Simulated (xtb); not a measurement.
# GFN1-xTB run of C2H5BO (SMILES BC1CO1)

We compute a geometry optimisation of C2H5BO. 

The results are computed with xtb 6.7.1 later snapshot.

3 further runs of the same task are left out: 3 set aside as unsound or not needed.

## Step 1: The molecule

C2H5BO has 9 atoms, charge 0, and is taken as a singlet. As SMILES, `BC1CO1`. All atoms were displaced at random from a relaxed shape. The run starts from this shape.

Bond lengths: B1–C2 1.570 Å, C2–C3 1.562 Å, C2–O4 1.290 Å, C3–O4 1.382 Å, B1–H5 1.155 Å, B1–H6 1.173 Å, C2–H7 1.094 Å, C3–H8 1.099 Å, C3–H9 1.051 Å. Some angles: B1–C2–C3 115.1°, B1–C2–O4 123.4°, C3–C2–O4 57.0°, C2–C3–O4 51.5°, C2–O4–C3 71.4°, B1–C2–H7 117.8°, C3–C2–H7 107.0°, O4–C2–H7 117.5°, C2–B1–H5 120.3°, C2–B1–H6 119.4°.

## Step 2: A structure relaxation at GFN1-xTB

Contents of coord:

```
$coord
     -1.255382859111      1.890122967112     -1.276453305401  b
      1.079147000729      0.229431648791     -0.505293868464  c
      0.493615361013     -1.942071538278      1.406957791568  c
      1.293914374793     -2.131667760362     -1.072514062031  o
     -2.943097261015      0.996490380038     -2.331562989825  h
     -1.122270550893      4.096378217613     -1.109666077641  h
      2.768826717802      1.202583911189      0.182925488864  h
     -1.488064836837     -2.388141389996      1.835018553318  h
      1.778780303849     -2.385533567944      2.853921085194  h
$end
```

On the command line:

```sh
$ xtb coord --gfn1 --chrg 0 -o lax > out.txt
```

The program printed:

```text
* xtb version 6.7.1
[...]
[WARNING] Please study the warnings concerning your input carefully
-1- prog_main_parseArguments: The use of '--gfn1' is discouraged, please use '--gfn 1' next time
########################################################################
[...]
          :  # basis functions                  26          :
[...]
          :  # electrons                        22          :
[...]
          :  Hamiltonian                  GFN1-xTB          :
[...]
          :  net charge                          0          :
          :  unpaired electrons                  0          :
[...]
   *** convergence criteria satisfied after 9 iterations ***
[...]
   *** GEOMETRY OPTIMIZATION CONVERGED AFTER 7 ITERATIONS ***
[...]
   *** convergence criteria satisfied after 3 iterations ***
[...]
         ::                     SUMMARY                     ::
         :::::::::::::::::::::::::::::::::::::::::::::::::::::
         :: total energy             -12.951783762826 Eh    ::
         :: gradient norm              0.000813439246 Eh/a0 ::
         :: HOMO-LUMO gap              4.233226392219 eV    ::
         ::.................................................::
         :: SCC energy               -13.077654154143 Eh    ::
         :: -> electrostatic           0.041761323730 Eh    ::
         :: repulsion energy           0.127900497846 Eh    ::
         :: dispersion energy         -0.002030106529 Eh    ::
         :: halogen bond corr.         0.000000000000 Eh    ::
         :: add. restraining           0.000000000000 Eh    ::
         :: total charge               0.000000000000 e     ::
         :::::::::::::::::::::::::::::::::::::::::::::::::::::
[...]
        11        2.0000           -0.4512863             -12.2801 (HOMO)
        12                         -0.2957181              -8.0469 (LUMO)
[...]
     #   Z sym  total        # sym  WBO       # sym  WBO       # sym  WBO
 ---------------------------------------------------------------------------
     1   5      3.148 --     2      1.074     5      0.973     6      0.972
     2   6      3.843 --     1      1.074     7      0.967     3      0.900
                             4      0.889
     3   6      3.896 --     8      0.976     9      0.973     4      0.966
                             2      0.900
     4   8      1.965 --     3      0.966     2      0.889
     5   1      0.999 --     1      0.973
     6   1      0.998 --     1      0.972
     7   1      1.012 --     2      0.967
     8   1      1.016 --     3      0.976
     9   1      1.015 --     3      0.973
 ---------------------------------------------------------------------------
[...]
          | TOTAL ENERGY              -12.951783762826 Eh   |
          | GRADIENT NORM               0.000813439246 Eh/α |
          | HOMO-LUMO GAP               4.233226392219 eV   |
           -------------------------------------------------
[...]
```

Standard error:

```text
normal termination of xtb
```

Run time: 0.042 s. Hardware: 1 thread of Arm Neoverse V2, shared host.

Step by step:

| step | energy from the first frame kept (eV) |
| --- | --- |
| 0 | 0.0000 |
| 1 | -0.4117 |
| 2 | -0.4934 |
| 3 | -0.5285 |
| 4 | -0.5310 |
| 5 | -0.5316 |
| 6 | -0.5317 |

After the run. Bond lengths: B1–C2 1.540 Å, C2–C3 1.486 Å, C2–O4 1.419 Å, C3–O4 1.380 Å, B1–H5 1.182 Å, B1–H6 1.185 Å, C2–H7 1.092 Å, C3–H8 1.089 Å, C3–H9 1.088 Å. Some angles: B1–C2–C3 118.1°, B1–C2–O4 118.9°, C3–C2–O4 56.7°, C2–C3–O4 59.2°, C2–O4–C3 64.1°, B1–C2–H7 120.0°, C3–C2–H7 114.5°, O4–C2–H7 113.0°, C2–B1–H5 120.5°, C2–B1–H6 119.6°.

## Step 3: Results

At GFN1-xTB:

| quantity | value |
| --- | --- |
| total energy at the end | -12.95178 Eh |
| dipole moment | 2.69 D |
| HOMO energy | -12.28 eV |
| LUMO energy | -8.05 eV |
| HOMO–LUMO gap | 4.23 eV |
| dispersion energy | -5.33 kJ/mol |

**Reading.** At the final geometry: Bond lengths: B1–C2 1.540 Å, C2–C3 1.486 Å, C2–O4 1.419 Å, C3–O4 1.380 Å, B1–H5 1.182 Å, B1–H6 1.185 Å, C2–H7 1.092 Å, C3–H8 1.089 Å, C3–H9 1.088 Å. Some angles: B1–C2–C3 118.1°, B1–C2–O4 118.9°, C3–C2–O4 56.7°, C2–C3–O4 59.2°, C2–O4–C3 64.1°, B1–C2–H7 120.0°, C3–C2–H7 114.5°, O4–C2–H7 113.0°, C2–B1–H5 120.5°, C2–B1–H6 119.6°. The optimisation took 7 steps and changed the energy by -0.532 eV. Mulliken charges run from -0.44 on O4 to +0.20 on C3.
